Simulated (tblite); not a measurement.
# GFN2-xTB (ALPB ether, coupling 0.02 1/fs, Langevin dynamics, md temperature 300 K, start temperature 300 K) run of doublet [SnCNCl3]−

We compute a short trajectory of doublet [SnCNCl3]−. 

Program for the calculation: tblite 0.8.0.

9 further runs of the same task are left out: 9 set aside as unsound or not needed.

### 1 The system as given

[SnCNCl3]−: 6 atoms, total charge -1, spin state doublet. SMILES of the parent species: `N#[C][Sn]([Cl])([Cl])[Cl]`. The shape comes from a force field and isn't a relaxed structure. That shape belongs to the parent species and isn't relaxed for this state. The run starts from this shape.

Bond lengths: N1–C2 1.223 Å, C2–Sn3 2.120 Å, Sn3–Cl4 2.264 Å, Sn3–Cl5 2.370 Å, Sn3–Cl6 2.362 Å. Angles: N1–C2–Sn3 179.2°, C2–Sn3–Cl4 109.0°, C2–Sn3–Cl5 108.3°, C2–Sn3–Cl6 108.8°, Cl4–Sn3–Cl5 109.4°, Cl4–Sn3–Cl6 111.8°, Cl5–Sn3–Cl6 109.4°.

### 2 Molecular dynamics at GFN2-xTB (ALPB ether, coupling 0.02 1/fs, Langevin dynamics, md temperature 300 K, start temperature 300 K)

The input, xtb_job.py:

```python
# GFN2-xTB molecular dynamics with ASE
import json
import numpy as np
from ase import Atom, Atoms
from tblite.ase import TBLite
from ase.units import Debye
from ase import units
from ase.md.velocitydistribution import MaxwellBoltzmannDistribution, Stationary, ZeroRotation
from ase.md.langevin import Langevin

system = Atoms([
    Atom("N", (1.748200, -1.873000, 1.164100)),
    Atom("C", (0.978000, -1.064800, 0.665400)),
    Atom("Sn", (-0.349900, 0.325600, -0.226800)),
    Atom("Cl", (-2.061800, -0.802700, -1.188100)),
    Atom("Cl", (0.835900, 1.524400, -1.892800)),
    Atom("Cl", (-1.108200, 1.826400, 1.432100)),
])
start = system.get_positions()

system.calc = TBLite(
    method="GFN2-xTB",
    charge=-1,
    multiplicity=2,
    solvation=("alpb", "ether"),
    verbosity=0,
)
MaxwellBoltzmannDistribution(system, temperature_K=300, rng=np.random.default_rng(464))
Stationary(system)
ZeroRotation(system)
dyn = Langevin(system, timestep=1.0 * units.fs, temperature_K=300, friction=0.02 / units.fs, fixcm=False, rng=np.random.default_rng(464), trajectory="md.traj", logfile="-", loginterval=20)
dyn.run(400)
print(f"Energy: {system.get_potential_energy():.6f} eV")
print(f"Dipole: {np.linalg.norm(system.get_dipole_moment()) / Debye:.4f} D")
print("Charges:", np.round(system.get_charges(), 4))
print("Final positions (angstrom):")
for a in system:
    print(f"{a.symbol:<2} {a.x:12.6f} {a.y:12.6f} {a.z:12.6f}")
json.dump(dict(energy=system.get_potential_energy(), forces=system.get_forces().tolist(), dipole=system.get_dipole_moment().tolist(), charges=system.get_charges().tolist(),
               symbols=system.get_chemical_symbols(), start=start.tolist(), final=system.positions.tolist()), open("results.json", "w"))
```

Launch:

```bash
$ python xtb_job.py
```

Log:

```text
Time[ps]      Etot[eV]     Epot[eV]     Ekin[eV]    T[K]
0.0000        -576.2263    -576.5648       0.3384   436.3
0.0200        -576.6267    -577.2784       0.6517   840.4
0.0400        -577.1694    -577.6870       0.5176   667.4
0.0600        -577.3740    -577.5485       0.1745   224.9
0.0800        -577.3711    -577.5744       0.2032   262.1
0.1000        -577.3650    -577.6627       0.2976   383.8
0.1200        -577.4256    -577.7416       0.3160   407.4
0.1400        -577.4006    -577.6235       0.2229   287.4
0.1600        -577.4541    -577.6745       0.2204   284.1
0.1800        -577.4914    -577.7566       0.2652   342.0
0.2000        -577.4506    -577.7268       0.2762   356.1
0.2200        -577.5046    -577.7680       0.2634   339.6
0.2400        -577.5772    -577.7712       0.1940   250.1
0.2600        -577.6121    -577.7774       0.1654   213.2
0.2800        -577.5775    -577.7769       0.1994   257.1
0.3000        -577.5868    -577.7743       0.1875   241.8
0.3200        -577.6278    -577.7851       0.1573   202.8
0.3400        -577.5872    -577.7351       0.1479   190.7
0.3600        -577.5829    -577.7514       0.1685   217.2
0.3800        -577.6299    -577.8500       0.2202   283.9
0.4000        -577.4735    -577.8540       0.3804   490.5
Energy: -577.853965 eV
Dipole: 3.8699 D
Charges: [-0.2143 -0.042   0.53   -0.4663 -0.4358 -0.3716]
Final positions (angstrom):
N      2.354285    -2.609863     0.625435
C      1.424045    -1.966523     0.399924
Sn    -0.165445    -0.075529    -0.271965
Cl    -2.287997    -0.840180    -1.558512
Cl     0.835160     1.585713    -1.902641
Cl    -1.019971     1.503637     1.374971
```

Wall time 5.1 s (1 thread of Intel Xeon Platinum 8259CL at 2.50GHz (Skylake/Cascade Lake), shared host).

Steps, from the record of the run:

```
step  potential energy change (eV)  largest force (eV/Å)  temperature (K)
   0                        0.0000                9.5124              436
  20                       -0.7137                7.1539              840
  40                       -1.1222                0.8768              667
  60                       -0.9837                4.0347              225
  80                       -1.0096                6.3260              262
 100                       -1.0979                4.7032              384
 120                       -1.1768                2.0913              407
 140                       -1.0587                7.1339              287
 160                       -1.1097                5.0051              284
 180                       -1.1918                0.5503              342
 200                       -1.1621                1.9504              356
 220                       -1.2032                1.8342              340
 240                       -1.2064                1.5086              250
 260                       -1.2127                1.1272              213
 280                       -1.2122                2.9964              257
 300                       -1.2096                2.1659              242
 320                       -1.2203                0.8518              203
 340                       -1.1703                1.9157              191
 360                       -1.1866                2.4134              217
 380                       -1.2853                0.8626              284
 400                       -1.2892                0.6276              490
```

### 3 Results

At GFN2-xTB (ALPB ether, coupling 0.02 1/fs, Langevin dynamics, md temperature 300 K, start temperature 300 K):

| quantity | value |
| --- | --- |
| potential energy of the last frame | -21.23574 Eh |

**Reading.** Mulliken charges run from -0.47 on Cl4 to +0.53 on Sn3. 
